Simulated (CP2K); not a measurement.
# BLYP-D3(BJ)/DZVP-MOLOPT-SR-GTH (core potential) run of SiHCl2OF (SMILES O[Si](F)(Cl)Cl), part 2 of 2

CP2K 2026.2. Earlier steps stand in the parts before.

## (3) The doublet cation

Contents of mol.inp:

```
&GLOBAL
   PROJECT_NAME mol
   RUN_TYPE ENERGY
   PRINT_LEVEL MEDIUM
&END GLOBAL
&FORCE_EVAL
   METHOD QS
   &DFT
      BASIS_SET_FILE_NAME BASIS_MOLOPT
      POTENTIAL_FILE_NAME GTH_POTENTIALS
      CHARGE 1
      MULTIPLICITY 2
      UKS T
      ! Quickstep
      &QS
         METHOD GPW
         EPS_DEFAULT 1.0E-10
      &END QS
      &MGRID
         CUTOFF 400
         REL_CUTOFF 50
         NGRIDS 4
      &END MGRID
      &POISSON
         PERIODIC NONE
         POISSON_SOLVER MULTIPOLE
      &END POISSON
      &SCF
         SCF_GUESS ATOMIC
         EPS_SCF 1.0E-05
         MAX_SCF 40
         &OT
            MINIMIZER DIIS
            PRECONDITIONER FULL_ALL
         &END OT
         &OUTER_SCF
            EPS_SCF 1.0E-05
            MAX_SCF 2
         &END OUTER_SCF
      &END SCF
      &XC
         &XC_FUNCTIONAL BLYP
         &END XC_FUNCTIONAL
         &VDW_POTENTIAL
            POTENTIAL_TYPE PAIR_POTENTIAL
            &PAIR_POTENTIAL
               TYPE DFTD3(BJ)
               PARAMETER_FILE_NAME dftd3.dat
               REFERENCE_FUNCTIONAL BLYP
               R_CUTOFF 15
            &END PAIR_POTENTIAL
         &END VDW_POTENTIAL
      &END XC
      ! extra output
      &PRINT
         &MOMENTS
            PERIODIC F
            REFERENCE COM
            MAX_MOMENT 1
         &END MOMENTS
         &MO_CUBES
            NLUMO 2
            NHOMO -1
            WRITE_CUBE F
         &END MO_CUBES
         &HIRSHFELD OFF
         &END HIRSHFELD
      &END PRINT
   &END DFT
   ! structure
   &SUBSYS
      &CELL
         ABC 9.5 10 10
         PERIODIC NONE
      &END CELL
      &COORD
         UNIT bohr
         O     -0.9594140     0.8573687     2.1212176
         Si     0.4147949     0.0253223    -0.4675182
         F      2.9918144    -1.3732640     0.0839038
         Cl    -1.7410047    -2.4054324    -2.4936826
         Cl     1.1678507     3.1821098    -2.4462505
         H     -1.7944839    -0.4072360     3.1152135
      &END COORD
      &TOPOLOGY
         &CENTER_COORDINATES
         &END CENTER_COORDINATES
      &END TOPOLOGY
      &KIND O
         BASIS_SET DZVP-MOLOPT-SR-GTH-q6
         POTENTIAL GTH-BLYP-q6
      &END KIND
      &KIND Si
         BASIS_SET DZVP-MOLOPT-SR-GTH-q4
         POTENTIAL GTH-BLYP-q4
      &END KIND
      &KIND F
         BASIS_SET DZVP-MOLOPT-SR-GTH-q7
         POTENTIAL GTH-BLYP-q7
      &END KIND
      &KIND Cl
         BASIS_SET DZVP-MOLOPT-SR-GTH-q7
         POTENTIAL GTH-BLYP-q7
      &END KIND
      &KIND H
         BASIS_SET DZVP-MOLOPT-SR-GTH-q1
         POTENTIAL GTH-BLYP-q1
      &END KIND
   &END SUBSYS
&END FORCE_EVAL
```

Launch:

```console
OMP_NUM_THREADS=1 cp2k.psmp -i mol.inp -o mol.out
```

The log of the run:

```text
CP2K| version string:                                       CP2K version 2026.2
 CP2K| Input file name                                                   mol.inp

 GLOBAL| Basis set file name                                        BASIS_MOLOPT
 GLOBAL| Potential file name                                      GTH_POTENTIALS
 GLOBAL| Coordinate file name                                      __STD_INPUT__
 GLOBAL| Method name                                                        CP2K
 GLOBAL| Project name                                                        mol
 GLOBAL| Run type                                                         ENERGY
 GLOBAL| FFT library                                                       FFTW3
 GLOBAL| Diagonalization library                                       ScaLAPACK
 GLOBAL| Global print level                                               MEDIUM
 GLOBAL| Total number of message passing processes                             1
 GLOBAL| Number of threads for this process                                    1
 GLOBAL| CPU model name                                                  UNKNOWN

 CELL| Volume [angstrom^3]:                                           950.000000
 CELL| Vector a [angstrom]:       9.500     0.000     0.000   |a| =     9.500000
 CELL| Vector b [angstrom]:       0.000    10.000     0.000   |b| =    10.000000
 CELL| Vector c [angstrom]:       0.000     0.000    10.000   |c| =    10.000000
 CELL| Angle (b,c), alpha [degree]:                                    90.000000
 CELL| Angle (a,c), beta  [degree]:                                    90.000000
 CELL| Angle (a,b), gamma [degree]:                                    90.000000
 CELL| Numerically orthorhombic:                                             YES
 CELL| Periodicity                                                          NONE

 GENERATE|  Preliminary Number of Bonds generated:                             0
 GENERATE|  Achieved consistency in connectivity generation.

 PW_GRID| Information for grid number                                          1
 PW_GRID| Cutoff [a.u.]                                                     31.8
 PW_GRID| spherical cutoff:                                                   NO
 PW_GRID|   Bounds   1              0      49                Points:          50
 PW_GRID|   Bounds   2              0      49                Points:          50
 PW_GRID|   Bounds   3              0      49                Points:          50
 PW_GRID| Volume element (a.u.^3)  0.5129E-01     Volume (a.u.^3)      6410.9179
 PW_GRID| Grid span                                                    HALFSPACE

 DFT| Spin unrestricted (spin-polarized) Kohn-Sham calculation               UKS
 DFT| Multiplicity                                                             2
 DFT| Number of spin states                                                    2
 DFT| Charge                                                                   1
 DFT| Self-interaction correction (SIC)                                       NO
 DFT| Cutoffs: density                                              1.000000E-10
 DFT|          gradient                                             1.000000E-10
 DFT|          tau                                                  1.000000E-10
 DFT|          cutoff_smoothing_range                               0.000000E+00
 DFT| XC density smoothing                                                  NONE
 DFT| XC derivatives                                                          PW

 FUNCTIONAL| BECKE88:
 FUNCTIONAL| LYP:

 vdW POTENTIAL|                                                   Pair Potential
 vdW POTENTIAL|          DFT-D3 (Version 3.1)
 vdW POTENTIAL|          Potential Form: S. Grimme et al, JCP 132: 154104 (2010)
 vdW POTENTIAL|          BJ Damping: S. Grimme et al, JCC 32: 1456 (2011)
 vdW POTENTIAL|          Cutoff Radius [Bohr]:                             28.35
 vdW POTENTIAL|          s6 Scaling Factor:                               1.0000
 vdW POTENTIAL|          a1 Damping Factor:                               0.4298
 vdW POTENTIAL|          s8 Scaling Factor:                               2.6996
 vdW POTENTIAL|          a2 Damping Factor:                               4.2359
 vdW POTENTIAL|          Cutoff for CN calculation:                   0.1000E-05

 QS| Method:                                                                 GPW
 QS| Density plane wave grid type                        NON-SPHERICAL FULLSPACE
 QS| Number of grid levels:                                                    4
 QS| Density cutoff [a.u.]:                                                200.0
 QS| Multi grid cutoff [a.u.]: 1) grid level                               200.0
 QS|                           2) grid level                                66.7
 QS|                           3) grid level                                22.2
 QS|                           4) grid level                                 7.4
 QS| Grid level progression factor:                                          3.0
 QS| Relative density cutoff [a.u.]:                                        25.0
 QS| Interaction thresholds: eps_pgf_orb:                                1.0E-05
 QS|                         eps_filter_matrix:                          0.0E+00
 QS|                         eps_core_charge:                            1.0E-12
 QS|                         eps_rho_gspace:                             1.0E-10
 QS|                         eps_rho_rspace:                             1.0E-10
 QS|                         eps_gvg_rspace:                             1.0E-05
[... 208 lines left out ...]
  Decoupling Energy:                                               0.1050730989
[... 3 lines left out ...]
  Decoupling Energy:                                               0.0993128852
[... 3 lines left out ...]
  Decoupling Energy:                                               0.0985874277
[... 3 lines left out ...]
  Decoupling Energy:                                               0.0982544662
[... 3 lines left out ...]
  Decoupling Energy:                                               0.0982999320
[... 3 lines left out ...]
  Decoupling Energy:                                               0.0982965708
[... 3 lines left out ...]
  Decoupling Energy:                                               0.0982895162
[... 3 lines left out ...]
  Decoupling Energy:                                               0.0982801908
[... 3 lines left out ...]
  Decoupling Energy:                                               0.0982693115
[... 3 lines left out ...]
  Decoupling Energy:                                               0.0982572550
[... 3 lines left out ...]
  Decoupling Energy:                                               0.0982524714
[... 3 lines left out ...]
  Decoupling Energy:                                               0.0982560152
[... 3 lines left out ...]
  Decoupling Energy:                                               0.0982430246
[... 3 lines left out ...]
  Decoupling Energy:                                               0.0982288131
[... 3 lines left out ...]
  Decoupling Energy:                                               0.0982211182
[... 3 lines left out ...]
  Decoupling Energy:                                               0.0982464300
[... 3 lines left out ...]
  Decoupling Energy:                                               0.0982381176
[... 3 lines left out ...]
  Decoupling Energy:                                               0.0982522349
[... 3 lines left out ...]
  Decoupling Energy:                                               0.0982671846
[... 3 lines left out ...]
  Decoupling Energy:                                               0.0982657153
[... 13 lines left out ...]
  Core Hamiltonian energy:                                     48.25432813739059
[... 1 line left out ...]
  Exchange-correlation energy:                                -15.22251140488954
[... 2 lines left out ...]
  Total energy:                                               -74.42093010321864
[... 14 lines left out ...]
  Step     Update method      Time    Convergence         Total energy    Change
[... 3 lines left out ...]
  Decoupling Energy:                                               0.0982553178
[... 3 lines left out ...]
  Decoupling Energy:                                               0.0982520915
[... 3 lines left out ...]
  Decoupling Energy:                                               0.0982237236
[... 3 lines left out ...]
  Decoupling Energy:                                               0.0982118736
[... 3 lines left out ...]
  Decoupling Energy:                                               0.0982036824
[... 3 lines left out ...]
  Decoupling Energy:                                               0.0982033000
[... 3 lines left out ...]
  Decoupling Energy:                                               0.0981999119
[... 3 lines left out ...]
  Decoupling Energy:                                               0.0981957570
    16 OT DIIS     0.15E+00    1.8     0.00001960       -74.4229194076 -4.25E-07
  Decoupling Energy:                                               0.0981948247
    17 OT DIIS     0.15E+00    1.8     0.00000979       -74.4229196622 -2.55E-07

  *** SCF run converged in    17 steps ***

  Electronic density on regular grids:        -30.9999999068        0.0000000932
  Core density on regular grids:               31.9999999978       -0.0000000022
  Total charge density on r-space grids:        1.0000000910
  Total charge density g-space grids:           1.0000000910

  Overlap energy of the core charge distribution:               0.00000005326490
  Self energy of the core charge distribution:               -185.45575514224589
  Core Hamiltonian energy:                                     48.24872762875577
  Hartree energy:                                              78.01972782696558
  Exchange-correlation energy:                                -15.22193517915853
  Dispersion energy:                                           -0.01368484978342

  Total energy:                                               -74.42291966220158

  outer SCF iter =    2 RMS gradient =   0.98E-05 energy =        -74.4229196622
  outer SCF loop converged in   2 iterations or   57 steps

  Integrated spin density:                                          0.9999999991
  Integrated absolute spin density:                                 1.0836694578
  Ideal and single determinant S**2 :                    0.750000       0.752798

 !-----------------------------------------------------------------------------!
                     Mulliken Population Analysis

 #  Atom  Element  Kind  Atomic population (alpha,beta) Net charge  Spin moment
       1     O        1         3.200527     2.969298    -0.169824     0.231229
       2     Si       2         1.641213     1.700787     0.658000    -0.059575
       3     F        3         3.617120     3.581927    -0.199047     0.035193
       4     Cl       4         3.578726     3.175872     0.245402     0.402854
       5     Cl       4         3.569654     3.173773     0.256573     0.395881
       6     H        5         0.392760     0.398343     0.208897    -0.005583
 # Total charge and spin       16.000000    15.000000     1.000000     1.000000

 !-----------------------------------------------------------------------------!

 ELECTRIC/MAGNETIC MOMENTS
  Reference Point [Bohr]              8.60724679      9.17484116      8.02974084
  Charges
    Electronic=    -31.00000000    Core=    32.00000000    Total=     1.00000000
  Dipoles are based on the traditional operator.
  Dipole moment [Debye]
    X= -0.2231534E+01 Y= -0.2565747E+00 Z=  0.4980845E+00  Total=      2.3007959

  Eigenvalues of the occupied subspace spin            1
 ---------------------------------------------
      -1.32219777     -1.19945853     -1.04352080     -1.02558112
      -0.77487317     -0.70030573     -0.65468905     -0.64821403
      -0.60919371     -0.59618000     -0.58470519     -0.57484424
      -0.56925518     -0.55223330     -0.53870067     -0.53750393
 Fermi Energy [eV] :  -14.626226

  Eigenvalues of the occupied subspace spin            2
 ---------------------------------------------
      -1.32012272     -1.18843635     -1.02994256     -1.01060792
      -0.77139358     -0.69699298     -0.65014253     -0.64308874
      -0.60552546     -0.58758912     -0.57315976     -0.55945236
      -0.55354058     -0.53065463     -0.52657681
 Fermi Energy [eV] :  -14.328884

  Using OT eigensolver for additional unoccupied orbitals spin            1
  Lowest Eigenvalues of the unoccupied subspace spin            1
 -----------------------------------------------------
 WARNING : did not converge in ot_eigensolver
 number of iterations          299  exceeded maximum
 current gradient / target gradient   1.3886917906015040E-005  /    1.0000000000000001E-005
      -0.24927438     -0.19725830

  Using OT eigensolver for additional unoccupied orbitals spin            2
  Lowest Eigenvalues of the unoccupied subspace spin            2
 -----------------------------------------------------
 OT| Eigensolver reached convergence in 141 iterations
      -0.52222474     -0.24448418

 HOMO - LUMO gap [eV] :    7.843125
 HOMO - LUMO gap [eV] :    0.118426

 ENERGY| Total FORCE_EVAL ( QS ) energy [hartree]            -74.422919662201579

 MEMORY| Estimated peak process memory [MiB]                                1050

 -------------------------------------------------------------------------------
 ----                             MULTIGRID INFO                            ----
 -------------------------------------------------------------------------------
 count for grid        1:          22521          cutoff [a.u.]          200.00
 count for grid        2:          13076          cutoff [a.u.]           66.67
 count for grid        3:           7948          cutoff [a.u.]           22.22
 count for grid        4:           1351          cutoff [a.u.]            7.41
 total gridlevel count  :          44896

 -------------------------------------------------------------------------------
 -                                                                             -
 -                                T I M I N G                                  -
 -                                                                             -
 -------------------------------------------------------------------------------
 SUBROUTINE                       CALLS  ASD         SELF TIME        TOTAL TIME
                                MAXIMUM       AVERAGE  MAXIMUM  AVERAGE  MAXIMUM
 CP2K                                 1  1.0    0.105    0.105  107.157  107.157
 qs_energies                          1  2.0    0.000    0.000  106.581  106.581
 scf_env_do_scf                       1  3.0    0.000    0.000  104.205  104.205
 scf_env_do_scf_inner_loop           57  4.0    0.005    0.005  100.989  100.989
 qs_ks_update_qs_env                 59  5.0    0.000    0.000   86.214   86.214
 rebuild_ks_matrix                   57  6.0    0.000    0.000   86.210   86.210
 qs_ks_build_kohn_sham_matrix        57  7.0    0.007    0.007   86.210   86.210
 qs_vxc_create                       57  8.0    0.001    0.001   68.810   68.810
 xc_vxc_pw_create                    57  9.0    1.056    1.056   68.809   68.809
 fft_wrap_pw1pw2                   1892 10.4    0.035    0.035   68.703   68.703
 fft_wrap_pw1pw2_200               1202 11.9    0.363    0.363   66.066   66.066
 xc_pw_derive                       684 11.0    0.007    0.007   41.404   41.404
 fft3d_s                           1893 12.4   41.297   41.297   41.310   41.310
 xc_rho_set_and_dset_create          57 10.0    4.368    4.368   36.181   36.181
 xc_pw_divergence                   114 10.0    0.004    0.004   30.867   30.867
 -------------------------------------------------------------------------------

 -------------------------------------------------------------------------------
```

Wall time 1.8 min (1 thread of Arm Neoverse V1, shared host); peak memory 1 GiB.

## (4) Summary of results

What follows sums up all 2 parts.

Level: BLYP-D3(BJ)/DZVP-MOLOPT-SR-GTH (core potential).

| quantity | value |
| --- | --- |
| singlet SiHCl2OF: total energy | -74.83028 Eh |
| singlet SiHCl2OF: dipole moment | 1.64 D |
| singlet SiHCl2OF: HOMO energy | -7.90 eV |
| singlet SiHCl2OF: LUMO energy | -0.33 eV |
| singlet SiHCl2OF: HOMO–LUMO gap | 7.57 eV |
| singlet SiHCl2OF: dispersion energy | -35.93 kJ/mol |
| doublet cation: total energy | -74.42292 Eh |
| doublet cation: HOMO energy (highest over α and β) | -14.33 eV |
| doublet cation: LUMO energy (lowest over α and β) | -14.21 eV |
| doublet cation: dispersion energy | -35.93 kJ/mol |
| doublet cation: ⟨S²⟩ | 0.753 |
| vertical ionisation energy (to the doublet cation) | 11.085 eV |

In words: The vertical ionisation energy comes to 11.08 eV (256 kcal/mol). The negative HOMO energy of the first species, 7.90 eV, lies 3.18 eV below that difference.
